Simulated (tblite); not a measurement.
**CH6FNSi (SMILES C[SiH](N)F) at IPEA1-xTB**

Aim: the vertical singlet–triplet gap of CH6FNSi at IPEA1-xTB, from 2 runs. 

Program for the calculation: tblite 0.8.0.

32 further runs of the same task are left out: 32 set aside as unsound or not needed.

### Step 1. The system as given

CH6FNSi has 10 atoms, charge 0, and is taken as a singlet. As SMILES, `C[SiH](N)F`. Geometry: relaxed at GFN2-xTB. This is one conformer, not always the lowest.

Bond lengths: C1–Si2 1.888 Å, Si2–N3 1.713 Å, Si2–F4 1.626 Å, C1–H5 1.086 Å, C1–H6 1.087 Å, C1–H7 1.085 Å, Si2–H8 1.453 Å, N3–H9 1.006 Å, N3–H10 1.006 Å. Some angles: C1–Si2–N3 109.0°, C1–Si2–F4 107.2°, N3–Si2–F4 112.0°, C1–Si2–H8 116.6°, N3–Si2–H8 108.9°, F4–Si2–H8 103.1°, Si2–C1–H5 110.7°, Si2–C1–H6 111.7°, Si2–C1–H7 111.3°, Si2–N3–H9 120.2°.

### Step 2. Energy and gradient at IPEA1-xTB

File calc.py:

```python
# IPEA1-xTB energy and gradient
import json
import numpy as np
from tblite.interface import Calculator

symbols = ["C", "Si", "N", "F", "H", "H", "H", "H", "H", "H"]
numbers = np.array([6, 14, 7, 9, 1, 1, 1, 1, 1, 1])
positions = np.array([  # bohr
    [-1.171101, 2.355222, -0.382537],
    [-0.345234, -1.106869, -0.630809],
    [2.407511, -1.651092, 0.982053],
    [-2.700438, -2.691707, 0.545640],
    [-2.939507, 2.749400, -1.346071],
    [-1.389723, 2.944949, 1.572347],
    [0.277695, 3.529045, -1.234558],
    [-0.106958, -2.135315, -3.165518],
    [3.056840, -3.424354, 1.196367],
    [2.910915, -0.569280, 2.463069],
])

tb = Calculator("IPEA1-xTB", numbers, positions, charge=0, uhf=0)
tb.set("accuracy", 0.1)
tb.add("spin-polarization", 1.0)
sp = tb.singlepoint()

print(f"Energy: {sp.get('energy') * 27.211386:.8f} eV")
eps = np.atleast_2d(sp.get("orbital-energies")) * 27.211386
occ = np.atleast_2d(sp.get("orbital-occupations"))
filled = occ.sum(axis=0) if eps.shape[0] == 1 else occ[0]
homo = np.nonzero(filled > 0.5)[0].max()
print("  MO   occupation   energy/eV")
for i in range(max(0, homo - 4), min(eps.shape[1], homo + 5)):
    print(f"{i + 1:4d} {filled[i]:10.4f} {eps[0, i]:12.4f}")
mu = sp.get("dipole") * 2.541746
print(f"dipole: {np.linalg.norm(mu):.4f} D, components " + " ".join(f"{c:.4f}" for c in mu))
q = sp.get("charges")
g = sp.get("gradient")
print("atom     charge      dE/dx        dE/dy        dE/dz   (Eh/bohr)")
for i, s in enumerate(symbols):
    print(f"{s:<2}{i + 1:<3} {q[i]:9.4f} {g[i, 0]:12.7f} {g[i, 1]:12.7f} {g[i, 2]:12.7f}")
print(f"gradient norm {np.linalg.norm(g):.6f} Eh/bohr")
out = {k: np.asarray(sp.get(k)).tolist() for k in ("energy", "gradient", "charges", "dipole", "orbital-energies", "orbital-occupations")}
out.update(symbols=symbols, positions=(positions * 0.529177210903).tolist())
json.dump(out, open("results.json", "w"))
```

Launch:

```console
python calc.py
```

Output:

```text
------------------------------------------------------------
  cycle        total energy    energy error   density error
------------------------------------------------------------
      1     -16.80999467625  -1.6997554E+01   4.0008695E-01
      2     -16.99585026652  -1.8585559E-01   2.0357354E-01
      3     -16.98452075224   1.1329514E-02   1.3131356E-01
      4     -17.04362684936  -5.9106097E-02   1.4127551E-02
      5     -17.04491447761  -1.2876282E-03   4.7018616E-03
      6     -17.04500687327  -9.2395665E-05   9.8365085E-04
      7     -17.04500884210  -1.9688317E-06   2.9509598E-04
      8     -17.04500891306  -7.0955295E-08   1.0863036E-04
      9     -17.04500895204  -3.8984513E-08   5.1188125E-05
     10     -17.04500896895  -1.6905343E-08   6.5326282E-06
     11     -17.04500896907  -1.2207835E-10   1.4697557E-06
------------------------------------------------------------

 total:                                   0.023 sec
Energy: -463.81831843 eV
  MO   occupation   energy/eV
   9     1.0000     -13.9919
  10     1.0000     -13.8662
  11     1.0000     -13.2119
  12     1.0000     -11.9805
  13     1.0000     -11.6789
  14     0.0000      -5.4519
  15     0.0000      -4.5547
  16     0.0000      -3.0714
  17     0.0000      -2.4490
dipole: 2.5605 D, components 2.0206 1.1735 1.0469
atom     charge      dE/dx        dE/dy        dE/dz   (Eh/bohr)
C 1     -0.1087   -0.0054765    0.0184600    0.0039374
Si2      0.2755    0.0033555    0.0163973    0.0069855
N 3     -0.3423    0.0314723   -0.0039489    0.0094799
F 4     -0.2080   -0.0088649   -0.0062466    0.0054452
H 5      0.0297    0.0084896   -0.0068462    0.0029964
H 6      0.0331    0.0017529   -0.0057190   -0.0076054
H 7      0.0302   -0.0043214   -0.0110906    0.0025114
H 8     -0.0538    0.0001308   -0.0060616   -0.0132597
H 9      0.1711   -0.0134393    0.0088951   -0.0032836
H 10     0.1733   -0.0130990   -0.0038394   -0.0072071
gradient norm 0.055221 Eh/bohr
```

Run time: 0.39 s. Hardware: 1 thread of Intel Xeon at 2.50GHz (Skylake/Cascade Lake), shared host.

### Step 3. The triplet at the same level

File job.py:

```python
# IPEA1-xTB energy and gradient
import json
import numpy as np
from tblite.interface import Calculator

symbols = ["C", "Si", "N", "F", "H", "H", "H", "H", "H", "H"]
numbers = np.array([6, 14, 7, 9, 1, 1, 1, 1, 1, 1])
positions = np.array([  # bohr
    [-1.171101, 2.355222, -0.382537],
    [-0.345234, -1.106869, -0.630809],
    [2.407511, -1.651092, 0.982053],
    [-2.700438, -2.691707, 0.545640],
    [-2.939507, 2.749400, -1.346071],
    [-1.389723, 2.944949, 1.572347],
    [0.277695, 3.529045, -1.234558],
    [-0.106958, -2.135315, -3.165518],
    [3.056840, -3.424354, 1.196367],
    [2.910915, -0.569280, 2.463069],
])

tb = Calculator("IPEA1-xTB", numbers, positions, charge=0, uhf=2)
tb.set("verbosity", 0)
tb.set("accuracy", 0.1)
tb.add("spin-polarization", 1.0)
result = tb.singlepoint()

print(f"Total energy: {result.get('energy'):.8f} Eh")
eps = np.atleast_2d(result.get("orbital-energies")) * 27.211386
occ = np.atleast_2d(result.get("orbital-occupations"))
filled = occ.sum(axis=0) if eps.shape[0] == 1 else occ[0]
homo = np.nonzero(filled > 0.5)[0].max()
print("  MO   occupation   energy/eV")
for i in range(max(0, homo - 4), min(eps.shape[1], homo + 5)):
    print(f"{i + 1:4d} {filled[i]:10.4f} {eps[0, i]:12.4f}")
mu = result.get("dipole") * 2.541746
print(f"Dipole moment: {np.linalg.norm(mu):.4f} D, components " + " ".join(f"{c:.4f}" for c in mu))
q = result.get("charges")
g = result.get("gradient")
print("atom     charge      dE/dx        dE/dy        dE/dz   (Eh/bohr)")
for i, s in enumerate(symbols):
    print(f"{s:<2}{i + 1:<3} {q[i]:9.4f} {g[i, 0]:12.7f} {g[i, 1]:12.7f} {g[i, 2]:12.7f}")
print(f"gradient norm {np.linalg.norm(g):.6f} Eh/bohr")
out = {k: np.asarray(result.get(k)).tolist() for k in ("energy", "gradient", "charges", "dipole", "orbital-energies", "orbital-occupations")}
out.update(symbols=symbols, positions=(positions * 0.529177210903).tolist())
json.dump(out, open("results.json", "w"))
```

Launch:

```console
python job.py
```

Output:

```text
Total energy: -16.81546360 Eh
  MO   occupation   energy/eV
  10     1.0000     -14.3251
  11     1.0000     -13.9330
  12     1.0000     -13.4014
  13     1.0000     -12.3609
  14     1.0000      -5.8619
  15     0.0000      -5.0476
  16     0.0000      -3.6916
  17     0.0000      -3.0019
  18     0.0000      -2.0043
Dipole moment: 1.9597 D, components -0.0343 1.8855 -0.5331
atom     charge      dE/dx        dE/dy        dE/dz   (Eh/bohr)
C 1     -0.0777    0.0036105    0.0070371    0.0053397
Si2      0.3477    0.0294960    0.0131906    0.0192614
N 3     -0.2294    0.0038393    0.0046734   -0.0077839
F 4     -0.1818   -0.0160385   -0.0090707    0.0137606
H 5      0.0503    0.0085302   -0.0047782    0.0028861
H 6      0.0162    0.0003934   -0.0025274   -0.0031882
H 7      0.0204   -0.0047041   -0.0050483    0.0011591
H 8     -0.0646    0.0065862   -0.0108835   -0.0176643
H 9      0.0611   -0.0136065    0.0116689   -0.0069945
H 10     0.0578   -0.0181066   -0.0042618   -0.0067760
gradient norm 0.059479 Eh/bohr
```

Run time: 0.43 s. Hardware: 1 thread of Intel Xeon at 2.50GHz (Skylake/Cascade Lake), shared host.

### Step 4. What came out

At IPEA1-xTB:

```
                                        quantity         value
                           singlet: total energy  -17.04501 Eh
                          singlet: dipole moment        2.56 D
                            singlet: HOMO energy     -11.68 eV
                            singlet: LUMO energy      -5.45 eV
                          singlet: HOMO–LUMO gap       6.23 eV
               singlet: largest force on an atom    1.702 eV/Å
                           triplet: total energy  -16.81546 Eh
                          triplet: dipole moment        1.96 D
  triplet: HOMO energy (as the program lists it)      -5.86 eV
  triplet: LUMO energy (as the program lists it)      -5.05 eV
               triplet: largest force on an atom    1.934 eV/Å
vertical energy of the triplet above the singlet      6.246 eV
```

In words: At this shape the triplet lies 6.25 eV (144 kcal/mol) above the singlet. The largest force (singlet) is 1.70 eV/Å: the shape isn't a stationary point for this species at this level. Mulliken charges (triplet) run from -0.23 on N3 to +0.35 on Si2.
